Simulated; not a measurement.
**CaSc2: what a guessed cell relaxes into**

Aim: relax a guessed structure of CaSc2 and see where it ends.

Program: an electronic-structure code. Level of theory: DFT PBE, scalar-relativistic, plane waves, PAW. These are calculated values, not measurements.

## 1. The system as given

Symmetry: Fm-3m, No. 225, cubic system. Conventional cell: a = 6.700 Å, b = 6.700 Å, c = 6.700 Å, α = 90.00°, β = 90.00°, γ = 90.00°. Ca (site symmetry m-3m) has 8 Sc at 2.90 Å as nearest neighbours. Sc (site symmetry -43m) has 4 Ca at 2.90 Å as nearest neighbours.

As a file:

```xyz
3
Lattice="0.0000 3.3499 3.3499 3.3499 0.0000 3.3499 3.3499 3.3499 0.0000" Properties=species:S:1:pos:R:3 pbc="T T T"
Ca    0.0000    0.0000    0.0000
Sc    1.6750    1.6750    1.6750
Sc    5.0249    5.0249    5.0249
```

Recipe of the guess: species swapped into a database cell of Mg2Sn (Fm-3m, No. 225), with Sc on the Mg sites and Ca on the Sn sites. The dimensions are guesses.

## 2. The guess as it stands, on a coarse mesh

input.yaml reads:

```yaml
crystal:
  lattice:
    - [0.0, 3.34991868, 3.34991868]
    - [3.34991868, 0.0, 3.34991868]
    - [3.34991868, 3.34991868, 0.0]
  atoms:
    - { symbol: Ca, position: [0.0, 0.0, 0.0] }
    - { symbol: Sc, position: [0.25, 0.25, 0.25] }
    - { symbol: Sc, position: [0.75, 0.75, 0.75] }
basis:
  ecutwfc: 420
kpoints:
  mp_grid: { grid: [4, 4, 4] }
hamiltonian:
  xc: pbe
scf:
  occupations: { method: gaussian, width: 0.1 }
  lower_state_search: "off"
output:
  forces: true
  stress: true
  eigenvalues: true
```

Run with:

```console
$ dft run input.yaml --threads 1 --pin off --max-ram 2048MiB --backend cpu --events-out ev --progress --plain --runs-dir out
```

The session goes on with these runs: a loose first relaxation; spin check on a coarse mesh; full relaxation.

**Question.** What will these runs give? Wanted: conventional cell; volume; energy over the elements; gap on the mesh.

The runs gave:

```
                              quantity                                                                      value
symmetry at the end (tolerance 0.05 Å)                                                space group Fm-3m (No. 225)
                     conventional cell  a = 7.457 Å, b = 7.457 Å, c = 7.457 Å, α = 90.00°, β = 90.00°, γ = 90.00°
                                volume                                                              34.56 Å³/atom
              energy over the elements                                                              +0.99 eV/atom
                       gap on the mesh                                                               none (metal)
```

What this shows: The space group Fm-3m (No. 225) is kept, and the volume per atom grows by 37.9 %. The formation energy is positive, so the separate elements lie lower. A structure relaxed within its symmetry needn't be a true minimum. Only one magnetic start was tried.

Wall time of the runs with 3 atoms in the input, where recorded: PBE single point (2 runs), 1.1 to 4.8 s each; PBE cell relaxation (2 runs), 5.8 to 32 s each. They ran on one thread of AMD EPYC 7R43 (Zen 3). The times give a sense of scale, and aren't a controlled comparison. The hosts were shared, so the times are rough. The program was a development build.
